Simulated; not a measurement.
# Zr3PdN: from the start to rest

The start is Zr3PdN, a structure type of another compound, with these elements put in. Where does it settle when we relax cell and atoms, and what is it like there?

Program: an electronic-structure code. Level of theory: DFT, PBE, spin-orbit coupling, plane waves, PAW. These are calculated values, not measurements.

**1. Geometry**

The structure is cubic, space group Pm-3m (No. 221). The conventional cell has a = 4.276 Å, b = 4.276 Å, c = 4.276 Å, α = 90.00°, β = 90.00°, γ = 90.00°. Around Pd (site symmetry m-3m) lie 12 Zr at 3.02 Å. Zr (site symmetry 4/mmm) is surrounded by 2 N at 2.14 Å. Around N (site symmetry m-3m) lie 6 Zr at 2.14 Å.

In its conventional cell, by symmetry (the run takes the cell typed in the input):

```cif
data_structure
_symmetry_space_group_name_H-M 'Pm-3m'
_symmetry_Int_Tables_number 221
_cell_length_a 4.2757
_cell_length_b 4.2757
_cell_length_c 4.2757
_cell_angle_alpha 90.000
_cell_angle_beta 90.000
_cell_angle_gamma 90.000
_cell_volume 78.16
loop_
_atom_site_label
_atom_site_type_symbol
_atom_site_symmetry_multiplicity
_atom_site_Wyckoff_symbol
_atom_site_fract_x
_atom_site_fract_y
_atom_site_fract_z
_atom_site_occupancy
Pd1 Pd 1 a 0.00000 0.00000 0.00000 1
Zr1 Zr 3 c 0.00000 0.50000 0.50000 1
N1 N 1 b 0.50000 0.50000 0.50000 1
```

The first density is read from a saved solution for the starting cell.

**2. Relaxing**

Input file input.yaml:

```yaml
crystal:
  lattice:
    - [4.275651, 0.0, 0.0]
    - [0.0, 4.275651, 0.0]
    - [0.0, 0.0, 4.275651]
  atoms:
    - { symbol: Pd, position: [0.0, 0.0, 0.0], spin: 1, spin_axis: [0.0, 0.0, 1.0] }
    - { symbol: Zr, position: [0.0, 0.5, 0.5] }
    - { symbol: Zr, position: [0.5, 0.0, 0.5] }
    - { symbol: Zr, position: [0.5, 0.5, 0.0] }
    - { symbol: "N", position: [0.5, 0.5, 0.5] }
  symmetry: { tolerance: 0.0003 }
kpoints:
  mp_grid: { grid: [6, 6, 6], shift: [0, 0, 0] }
magnetization:
  noncollinear: true
  spin_orbit: true
scf:
  occupations: { method: fermi_dirac }
  lower_state_search: "off"
hamiltonian:
  pseudopotentials: { kind: paw_fr }
  xc: pbe
basis:
  ecutwfc: 420
  fft_grid_basis: typed
relax:
  max_steps: 80
  cell: { p_target: 0.0 }
output:
  forces: true
  stress: true
  eigenvalues: true
  bader: true
  populations: true
  elf: true
  write_potential: true
  volumetric_format: npy
  dos:
    e_range: [-12, 8]
    de: 0.05
    projected: { site_lists: { "N": ["N"], Pd: [Pd], Zr: [Zr] } }
    method: { smearing: { sigma: 0.1, scheme: gaussian } }
checkpoint:
  read: saved_state
```

Started as:

```
dft run input.yaml --threads 2 --pin off --max-ram 2560MiB --backend cpu --events-out ev --progress --plain --runs-dir out
```

Output, cut to the lines that bear on the results:

```text
Warning: checkpoint.read: basis.xc_grid differs: saved 1, current 2 (points along each axis for each point of the dense box; where the key is left out runs that use forces, runs that use the stress, dielectric runs by a finite field, finite-displacement phonons, runs of [...]
Warning: RAYON_NUM_THREADS=2 ignored (pool sized by the plan → 2); use --threads N
[...]
Pseudopotentials: kind: paw_fr
Pseudopotential: Pd, paw_fr, valence charge 18, recommended cutoff 420 eV (normal), Pd.paw#standard-fr
Pseudopotential: Zr, paw_fr, valence charge 12, recommended cutoff 420 eV (normal), Zr.paw#standard-fr
Pseudopotential: N, paw_fr, valence charge 5, recommended cutoff 420 eV (normal), N.paw#standard-fr
Functional definition: PBE
[...]
Crystal: 5 atoms, lattice volume = 78.164 Å³
Basis set: ecut = 420 eV, 1551 PW (Γ), exchange–correlation on 60×60×60 points (8 copies of the dense FFT grid, shifted against one another)
Bands: 72, of which v1, the nominal top of the filled ones, is band 59 counted from 1 (58 counted from 0)
Symmetry: 8 space group operations + 8 with time reversal
Magnetic group: BNS 123.345 (UNI 1005), of the structure as read, at distance tolerance 1.3e-3 Å
k-points: 40 of 216 (time reversal used)
Projection manifold: j_resolved (fully-relativistic pseudo-atomic orbitals)
[...]
Starting moments: Σ|m| = 1 μB on 1 of 5 sites; this step starts from the density that it was given
[...]
SCF iter   1: F=—  HF=-19917.149194 eV  |F-HF|=—  |Δ(HF+E_count)|=         —  Δρ=2.86e-3  dr2=4.29e-3  dr2_m=9.78e-5  ethr=6.52e-6  |M|=3.36e-4 ∫|m|=1.97e-3 μB  |m|>n=0.0e0 m-floor=0.0e0 τ_xc=1.1e-6 mc-row=0.0e0  β_m=0.30  ⟨swp⟩=2.2  Hψ=16767  notcnv=0
[...]
spin=Noncollinear: Kerker preconditioning applied to the charge; magnetization (m_x, m_y, m_z) channels mix plain (no charge-response kernel on spin).
[...]
spin-set hold released at iteration 10 (site moments contracting): the magnetisation degrees of freedom join the quasi-Newton model from the next iteration; the mixer history was flushed
[...]
WARN: the starting moments were not kept: the SCF closed with an absolute magnetisation of 2.2e-5 μB, where they sum to 1 μB in size (1 site). That is at most 0.1 of that sum. Measured as dr2_m measures the in/out step, that magnetisation stands 3.0e-11 eV from none, at or under the [...]
relax step   1: F+E_penalty+E_count = -19917.15069386 eV  Δ(F+E_penalty+E_count) = +0.000e0 eV  max|allowed force component| = 3.036e-23 eV/Å  Δτ_max = 0.0000 Å  P = +22.743 GPa  Ω = 78.164 Å³  (12 SCF iters, accepted)
[...]
relax step   2: F+E_penalty+E_count = -19917.70356309 eV  Δ(F+E_penalty+E_count) = -5.529e-1 eV  max|allowed force component| = 1.406e-24 eV/Å  Δτ_max = 0.0000 Å  P = -4.526 GPa  Ω = 90.162 Å³  energy of the carried Pulay correction = -1.056e-2 eV  (9 SCF iters, dr2 threshold 5.00e-7 eV, accepted)
[...]
Projection manifold: j_resolved (fully-relativistic pseudo-atomic orbitals)
[...]
```

**3. More of the same log**

Output, continued:

```text
SCF iter   1: F=—  HF=-19917.758723 eV  |F-HF|=—  |Δ(HF+E_count)|=         —  Δρ=8.23e-3  dr2=1.28e-1  dr2_m=1.39e-4  ethr=2.24e-4  |M|=4.13e-3 ∫|m|=5.07e-3 μB  |m|>n=0.0e0 m-floor=0.0e0 τ_xc=1.7e-9 mc-row=0.0e0  β_m=0.30  ⟨swp⟩=1.0  Hψ=12373  notcnv=0
preconditioner: auto → Kerker (q_TF=auto, 2.553 Å⁻¹)  [metal: Δε(μ)=0.119 eV  Ē_g=5.437 eV  σ=0.100 eV  W_gap=0.29  n_scr=26 (ndim 8)  ℏωp=20.6 eV  f_vac=0.000  D(μ)=3.54/eV (n_scr^D=26)]
spin=Noncollinear: Kerker preconditioning applied to the charge; magnetization (m_x, m_y, m_z) channels mix plain (no charge-response kernel on spin).
SCF iter   2: F=—  HF=-19917.744654 eV  |F-HF|=—  |Δ(HF+E_count)|=   1.41e-2  Δρ=2.05e-3  dr2=8.48e-3  dr2_m=7.97e-5  ethr=2.17e-4  |M|=2.93e-3 ∫|m|=3.75e-3 μB  |m|>n=0.0e0 m-floor=0.0e0 τ_xc=5.0e-8 mc-row=0.0e0  β_m=0.33  ⟨swp⟩=1.9  Hψ=3081  notcnv=0
SCF iter   3: F=—  HF=-19917.743543 eV  |F-HF|=—  |Δ(HF+E_count)|=   1.11e-3  Δρ=1.28e-3  dr2=2.36e-3  dr2_m=3.66e-5  ethr=1.44e-5  |M|=2.04e-3 ∫|m|=2.69e-3 μB  |m|>n=0.0e0 m-floor=0.0e0 τ_xc=5.2e-8 mc-row=0.0e0  β_m=0.53  ⟨swp⟩=1.2  Hψ=2912  notcnv=0
SCF iter   4: F=—  HF=-19917.743029 eV  |F-HF|=—  |Δ(HF+E_count)|=   5.14e-4  Δρ=3.12e-4  dr2=1.07e-4  dr2_m=1.64e-6  ethr=4.00e-6  |M|=5.50e-4 ∫|m|=8.31e-4 μB  |m|>n=0.0e0 m-floor=0.0e0 τ_xc=1.0e-8 mc-row=0.0e0  β_m=0.61  ⟨swp⟩=2.0  Hψ=5117  notcnv=0
SCF iter   5: F=—  HF=-19917.743008 eV  |F-HF|=—  |Δ(HF+E_count)|=   2.09e-5  Δρ=1.00e-4  dr2=7.49e-6  dr2_m=3.45e-8  ethr=1.82e-7  |M|=1.17e-4 ∫|m|=2.50e-4 μB  |m|>n=0.0e0 m-floor=0.0e0 τ_xc=4.3e-10 mc-row=0.0e0  β_m=0.81  ⟨swp⟩=2.0  Hψ=4849  notcnv=0
SCF iter   6: F=—  HF=-19917.743006 eV  |F-HF|=—  |Δ(HF+E_count)|=   1.41e-6  Δρ=2.47e-5  dr2=6.09e-7  dr2_m=1.79e-9  ethr=1.27e-8  |M|=2.76e-5 ∫|m|=6.63e-5 μB  |m|>n=0.0e0 m-floor=0.0e0 τ_xc=4.3e-11 mc-row=0.0e0  β_m=0.90  ⟨swp⟩=2.1  Hψ=3991  notcnv=0
SCF iter   7: F=-19917.743006 eV  HF=-19917.743006 eV  |F-HF|=4.74e-9  |Δ(HF+E_count)|=   3.55e-8  Δρ=2.82e-6  dr2=8.49e-9  dr2_m=6.14e-11  ethr=8.47e-10  |M|=1.31e-5 ∫|m|=2.12e-5 μB  |m|>n=0.0e0 m-floor=0.0e0 τ_xc=4.0e-13 mc-row=0.0e0  ⟨swp⟩=8.5  Hψ=17481  notcnv=0
the starting moments were not kept: the SCF closed with an absolute magnetisation of 2.1e-5 μB, where they sum to 1 μB in size (1 site). That is at most 0.1 of that sum. Measured as dr2_m measures the in/out step, that magnetisation stands 1.9e-11 eV from none, at or under the dr2_threshold of 5.0e-7 eV: it is no larger than a step whose dr2_m would equal this threshold.
SCF 3 converged in 7 iterations: F = -19917.743006 eV  dr2 = 8.49e-9
relax step   3: F+E_penalty+E_count = -19917.74300628 eV  Δ(F+E_penalty+E_count) = -3.944e-2 eV  max|allowed force component| = 7.558e-24 eV/Å  Δτ_max = 0.0000 Å  P = -0.773 GPa  Ω = 87.923 Å³  energy of the carried Pulay correction = -8.705e-3 eV  (7 SCF iters, dr2 threshold 5.00e-7 eV, accepted)
[... 14 lines left out ...]
relax step   4: F+E_penalty+E_count = -19917.74441596 eV  Δ(F+E_penalty+E_count) = -1.410e-3 eV  max|allowed force component| = 1.365e-24 eV/Å  Δτ_max = 0.0000 Å  P = +0.037 GPa  Ω = 87.475 Å³  energy of the carried Pulay correction = -8.328e-3 eV  (6 SCF iters, dr2 threshold 5.00e-7 eV, accepted)
[... 16 lines left out ...]
relax step   5: F+E_penalty+E_count = -19917.75679681 eV  Δ(F+E_penalty+E_count) = -1.238e-2 eV  max|allowed force component| = 8.272e-26 eV/Å  Δτ_max = 0.0000 Å  P = +0.198 GPa  Ω = 87.475 Å³  stress off target by 1.98e-1 GPa  SCF on the basis re-selected at this cell (its energy is not comparable with the rows above)  (8 SCF iters)
[... 15 lines left out ...]
relax step   6: F+E_penalty+E_count = -19917.75678431 eV  Δ(F+E_penalty+E_count) = +1.250e-5 eV  max|allowed force component| = 2.978e-24 eV/Å  Δτ_max = 0.0000 Å  P = +0.007 GPa  Ω = 87.582 Å³  energy of the carried Pulay correction = -8.038e-5 eV  (6 SCF iters, dr2 threshold 9.85e-8 eV, accepted)
Projection manifold: j_resolved (fully-relativistic pseudo-atomic orbitals)
iter 1 solved again at ethr=3.79e-7 eV; its pass at ethr=3.10e-3 eV (dr2=2.24e-4 eV) is discarded
SCF iter   1: F=—  HF=-19917.756880 eV  |F-HF|=—  |Δ(HF+E_count)|=         —  Δρ=4.34e-6  dr2=5.04e-9  dr2_m=4.95e-12  ethr=3.79e-7  |M|=7.65e-7 ∫|m|=5.00e-6 μB  |m|>n=0.0e0 m-floor=0.0e0 τ_xc=9.3e-14 mc-row=0.0e0  β_m=0.30  ⟨swp⟩=3.0  Hψ=19022  notcnv=0
eigensolver tolerance schedule: the retry pair's looser diagonalisation over-reported the residual by 44421.15 of it (diagonalisation noise at an unbounded share of the residual, at the tolerance the schedule requests for it); recorded, not acted on — ethr = c·dr2/N_el stays at c = 1.0e-1
preconditioner: auto → Kerker (q_TF=auto, 2.554 Å⁻¹)  [metal: Δε(μ)=0.179 eV  Ē_g=5.487 eV  σ=0.100 eV  W_gap=0.42  n_scr=26 (ndim 8)  ℏωp=20.6 eV  f_vac=0.000  D(μ)=3.22/eV (n_scr^D=26)]
spin=Noncollinear: Kerker preconditioning applied to the charge; magnetization (m_x, m_y, m_z) channels mix plain (no charge-response kernel on spin).
SCF iter   2: F=—  HF=-19917.756879 eV  |F-HF|=—  |Δ(HF+E_count)|=   7.50e-7  Δρ=2.79e-6  dr2=1.39e-9  dr2_m=1.93e-12  ethr=8.54e-12  |M|=1.12e-6 ∫|m|=2.64e-6 μB  |m|>n=0.0e0 m-floor=0.0e0 τ_xc=1.1e-13 mc-row=0.0e0  β_m=0.38  ⟨swp⟩=3.2  Hψ=7600  notcnv=0
SCF iter   3: F=—  HF=-19917.756879 eV  |F-HF|=—  |Δ(HF+E_count)|=   1.31e-9  Δρ=1.84e-6  dr2=7.77e-10  dr2_m=9.28e-13  ethr=2.35e-12  |M|=9.90e-7 ∫|m|=2.09e-6 μB  |m|>n=0.0e0 m-floor=0.0e0 τ_xc=5.9e-14 mc-row=0.0e0  β_m=0.69  ⟨swp⟩=1.0  Hψ=2880  notcnv=0
SCF iter   4: F=—  HF=-19917.756879 eV  |F-HF|=—  |Δ(HF+E_count)|=   1.03e-9  Δρ=5.72e-7  dr2=3.54e-10  dr2_m=3.36e-14  ethr=1.32e-12  |M|=5.37e-7 ∫|m|=7.98e-7 μB  |m|>n=0.0e0 m-floor=0.0e0 τ_xc=2.8e-15 mc-row=0.0e0  β_m=0.55  ⟨swp⟩=2.0  Hψ=3904  notcnv=0
SCF iter   5: F=-19917.756879 eV  HF=-19917.756879 eV  |F-HF|=7.28e-12  |Δ(HF+E_count)|=  4.00e-11  Δρ=1.06e-7  dr2=1.46e-11  dr2_m=1.94e-14  ethr=1.00e-12  |M|=4.44e-7 ∫|m|=6.41e-7 μB  |m|>n=0.0e0 m-floor=0.0e0 τ_xc=3.6e-16 mc-row=0.0e0  ⟨swp⟩=6.8  Hψ=12339  notcnv=0
the starting moments were not kept: the SCF closed with an absolute magnetisation of 6.4e-7 μB, where they sum to 1 μB in size (1 site). That is at most 0.1 of that sum. Measured as dr2_m measures the in/out step, that magnetisation stands 2.0e-14 eV from none, at or under the dr2_threshold of 2.5e-10 eV: it is no larger than a step whose dr2_m would equal this threshold.
SCF 7 converged in 5 iterations: F = -19917.756879 eV  dr2 = 1.46e-11
relax step   7: F+E_penalty+E_count = -19917.75687922 eV  Δ(F+E_penalty+E_count) = -9.491e-5 eV  max|allowed force component| = 1.267e-24 eV/Å  Δτ_max = 0.0000 Å  P = +0.007 GPa  Ω = 87.582 Å³  stress off target by 7.04e-3 GPa  SCF on the basis re-selected at this cell (its energy is not comparable with the rows above)  (5 SCF iters)
basis re-selected at this cell: Δ(F+E_penalty+E_count) = -9.491e-5 eV, ΔP = +0.000 GPa vs the last step (what re-selecting the basis moved, of the pressure what is left beyond the Pulay correction that the steps carried, after the strain that the cell walked since its last selection, with what the two solves' SCF thresholds leave and, on support functions, any second-order correction that the steps lacked; it is no measure of the basis error at this ecutwfc). This SCF's stress stands 7.04e-3 GPa from its target on what of the cell is left free (relax.cell.stress_tol is 5.00e-2 GPa) and its largest allowed force component is 1.27e-24 eV/Å (relax.f_tol is 1.00e-2 eV/Å): within both
SCF converged after 5 iterations
Magnetization: |M| = 0.0000 μB,  M = (-0.0000, -0.0000, -0.0000) μB
Absolute magnetization: 0.0000 μB (∫|m|, with the PAW one-centre terms)
  site 0: m = (+0.0000, +0.0000, -0.0000) μB, |m| = 0.0000 μB  (R = 1.30 Å)
  site 1: m = (+0.0000, -0.0000, -0.0000) μB, |m| = 0.0000 μB  (R = 0.92 Å)
  site 2: m = (+0.0000, -0.0000, -0.0000) μB, |m| = 0.0000 μB  (R = 0.92 Å)
  site 3: m = (-0.0000, +0.0000, -0.0000) μB, |m| = 0.0000 μB  (R = 0.92 Å)
  site 4: m = (+0.0000, -0.0000, +0.0000) μB, |m| = 0.0000 μB  (R = 0.92 Å)
Free energy (F): -19917.756879 eV
Harris-Foulkes:  -19917.756879 eV  (|F-HF|=7.28e-12)
Internal energy: -19917.645584 eV  (E = F + TS)
E sigma→0 (E₀):  -19917.701231 eV
Entropy (-TS):   -0.111295 eV (-22.259 meV/atom)
Fermi energy:    15.417921 eV
--- Per-component energies (eV) ---
  E_band       = -444.764658
  E_kinetic    = 1645.251013
  E_local      = -4223.148140  (includes V_loc(G=0)·N_el)
  E_nonlocal   = 496.596296
  E_hartree    = 1543.760206
  E_xc         = -716.230655
  E_vxc        = -864.133665  (∫ρ·V_xc dr)
  E_paw        = -12741.337791  (= ΣΔE_a)
  E_vpaw       = -586.851053  (= ΣTr[D̂ρ^β])
  E_aug_tail   = 0.000387  (compensation charges beyond the density's cutoff)
  E_ewald      = -5922.536900
  E_smearing   = -0.111295  (= −TS)
  E_closure    = 0.000000  (closes the sum)
  Σ components = -19917.756879   (vs F -19917.756879, Δ=0.00e0)
--- Forces (eV/Å), atoms counted from 1 ---
  atom   1  Pd    -0.00000000     0.00000000    -0.00000000
  atom   2  Zr    -0.00000000     0.00000000    -0.00000000
  atom   3  Zr     0.00000000     0.00000000    -0.00000000
  atom   4  Zr    -0.00000000    -0.00000000    -0.00000000
  atom   5  N     -0.00000000     0.00000000    -0.00000000
  max |Σ_I F_I| component: 1.94e-24 eV/Å
--- Stress (GPa, compression-positive) ---
        0.007035      -0.000000      -0.000000
       -0.000000       0.007035      -0.000000
       -0.000000      -0.000000       0.007036
  P = ⅓ Tr σ = 0.0070 GPa (0.070 kbar)
--- Band table (eV; the first three rows and the last of 40) ---
  k-point 0: bands = ["-69.0968", "-69.0968", "-37.8956", "-37.8956", "-33.6061", "-33.6061", "-33.4146", "-33.4146", "-33.4146", "-33.4146", "-33.4103", "-33.4103", "-33.4103", "-33.4103", "-12.9695", "-12.9695", "-12.9695", "-12.9695", "-12.4838", "-12.4838", "-11.5076", "-11.5076", "-11.1718", "-11.1718", "-11.1718", "-11.1718", "-10.9012", "-10.9012", "-10.6684", "-10.6684", "-10.6684", "-10.6684", "-0.4911", "-0.4911", "9.9837", "9.9837", "11.4668", "11.4668", "11.4668", "11.4668", "11.8683", "11.8683", "11.8683", "11.8683", "11.9844", "11.9844", "12.3233", "12.3233", "12.3233", "12.3233", "12.4202", "12.4202", "14.3717", "14.3717", "14.3717", "14.3717", "14.4903", "14.4903", "15.6502", "15.6502", "15.6502", "15.6502", "18.4875", "18.4875", "18.4875", "18.4875", "18.5820", "18.5820", "18.8595", "18.8595", "18.9917", "18.9917"]
  k-point 1: bands = ["-69.0968", "-69.0968", "-37.8957", "-37.8957", "-33.5967", "-33.5967", "-33.4326", "-33.4326", "-33.4145", "-33.4145", "-33.4103", "-33.4103", "-33.4017", "-33.4017", "-12.9655", "-12.9655", "-12.9425", "-12.9425", "-12.5116", "-12.5116", "-11.4824", "-11.4824", "-11.1758", "-11.1758", "-11.1538", "-11.1538", "-10.9108", "-10.9108", "-10.7279", "-10.7279", "-10.6891", "-10.6891", "-0.3043", "-0.3043", "10.2239", "10.2239", "11.5409", "11.5409", "11.5989", "11.5989", "11.6912", "11.6912", "11.8083", "11.8083", "11.8393", "11.8393", "12.0027", "12.0027", "12.4405", "12.4405", "12.4819", "12.4819", "14.2969", "14.2969", "14.5314", "14.5314", "14.6161", "14.6161", "15.3229", "15.3229", "15.7684", "15.7684", "17.5564", "17.5564", "17.6774", "17.6774", "17.8451", "17.8451", "18.3909", "18.3909", "18.9553", "18.9553"]
  k-point 2: bands = ["-69.0968", "-69.0968", "-37.8958", "-37.8958", "-33.5732", "-33.5732", "-33.4603", "-33.4603", "-33.4142", "-33.4142", "-33.4103", "-33.4103", "-33.3974", "-33.3974", "-12.9575", "-12.9575", "-12.8708", "-12.8708", "-12.5863", "-12.5863", "-11.4178", "-11.4178", "-11.1769", "-11.1769", "-11.1041", "-11.1041", "-10.9432", "-10.9432", "-10.8653", "-10.8653", "-10.7312", "-10.7312", "0.0985", "0.0985", "10.2100", "10.2100", "11.1332", "11.1332", "11.6128", "11.6128", "11.6583", "11.6583", "11.8904", "11.8904", "11.9853", "11.9853", "12.2255", "12.2255", "12.6600", "12.6600", "12.8063", "12.8063", "14.0497", "14.0497", "14.2651", "14.2651", "14.6274", "14.6274", "14.6838", "14.6838", "16.1534", "16.1534", "16.8501", "16.8501", "17.2756", "17.2756", "17.3441", "17.3441", "18.1650", "18.1650", "18.6408", "18.6408"]
  k-point 39: bands = ["-69.0968", "-69.0968", "-37.8959", "-37.8959", "-33.4769", "-33.4769", "-33.4769", "-33.4769", "-33.4769", "-33.4769", "-33.4108", "-33.4108", "-33.4108", "-33.4108", "-13.1840", "-13.1840", "-12.8051", "-12.8051", "-12.8051", "-12.8051", "-11.3992", "-11.3992", "-11.3392", "-11.3392", "-10.9574", "-10.9574", "-10.9574", "-10.9574", "-10.6524", "-10.6524", "-10.6524", "-10.6524", "1.8614", "1.8614", "8.8445", "8.8445", "8.8445", "8.8445", "8.8548", "8.8548", "11.7016", "11.7016", "12.0790", "12.0790", "12.0790", "12.0790", "12.3141", "12.3141", "12.8967", "12.8967", "12.8967", "12.8967", "15.9613", "15.9613", "15.9613", "15.9613", "16.0338", "16.0338", "16.1488", "16.1488", "16.1488", "16.1488", "16.1530", "16.1530", "16.7614", "16.7614", "16.7614", "16.7614", "16.7718", "16.7718", "19.0500", "19.0500"]
--- Relaxed structure (5 steps of the walk, 5 accepted, 2 SCFs on fresh bases) ---
  F+E_penalty+E_count = -19917.75687922 eV   max|allowed force component| = 1.267e-24 eV/Å   (the final SCF, on the basis selected at the relaxed cell)
  cell:  # Å, volume = 87.5815 Å³
    - [4.440898304680067, 7.979765446743918e-35, 0.0]
    - [7.979765446743918e-35, 4.440898304680067, 0.0]
    - [0.0, 0.0, 4.440898292055924]
  atoms:
    - { symbol: Pd, position: [-4.6170305702512014e-35, 6.33433624023663e-36, 0.0] }
    - { symbol: Zr, position: [1.0134998097936726e-35, 0.49999999999999994, 0.5] }
    - { symbol: Zr, position: [0.49999999999999994, -7.038156598562098e-37, 0.5] }
    - { symbol: Zr, position: [0.49999999999999994, 0.49999999999999994, 0.0] }
    - { symbol: N, position: [0.49999999999999994, 0.49999999999999994, 0.5] }
--- Löwdin populations: 5 sites ---
  site symbol       q [e]
     0     Pd     17.1851
     1     Zr     11.8566
     2     Zr     11.8566
     3     Zr     11.8566
     4      N      5.6511
  spilling = 0.010066 (of n_electrons = 59.000000)
--- Bader charges: 5 sites ---
  site symbol  charge [e]  shift [e]  m_x [muB]  m_y [muB]  m_z [muB]
     0     Pd     -1.9225     0.0000     0.0000     0.0000     0.0000
     1     Zr      1.3174     0.0002     0.0000     0.0000     0.0000
     2     Zr      1.3174     0.0002     0.0000     0.0000     0.0000
     3     Zr      1.3174     0.0002     0.0000     0.0000     0.0000
     4      N     -2.0298     0.0007     0.0000     0.0000     0.0000
  estimated error of the sums over rays = 7.6e-4 e
```

It took 6.3 min on 2 threads of Arm Neoverse V2, shared host; peak memory 0.95 GiB.

The steps of the relaxation:

| step | energy from step 1 (eV/cell) | largest force component (eV/Å) | pressure (GPa) | volume (Å³) |
| --- | --- | --- | --- | --- |
| 1 | 0.0000 | 0.0000 | 22.74 | 78.16 |
| 2 | -0.5529 | 0.0000 | -4.53 | 90.16 |
| 3 | -0.5923 | 0.0000 | -0.77 | 87.92 |
| 4 | -0.5937 | 0.0000 | 0.04 | 87.48 |
| 5 | -0.6061 | 0.0000 | 0.20 | 87.48 |
| 6 | -0.6061 | 0.0000 | 0.01 | 87.58 |
| 7 | -0.6062 | 0.0000 | 0.01 | 87.58 |

Step 1 is the start. Steps 5, 7 repeat the geometry before on a plane-wave basis chosen anew for that cell, so the energy can jump there without any move; the table keeps such jumps.

| input's cell | before | after | change |
| --- | --- | --- | --- |
| a (Å) | 4.276 | 4.441 | +3.9 % |
| b (Å) | 4.276 | 4.441 | +3.9 % |
| c (Å) | 4.276 | 4.441 | +3.9 % |
| volume (Å³/atom) | 15.63 | 17.52 | +12.0 % |

(Part 1 of 2 ends here.)
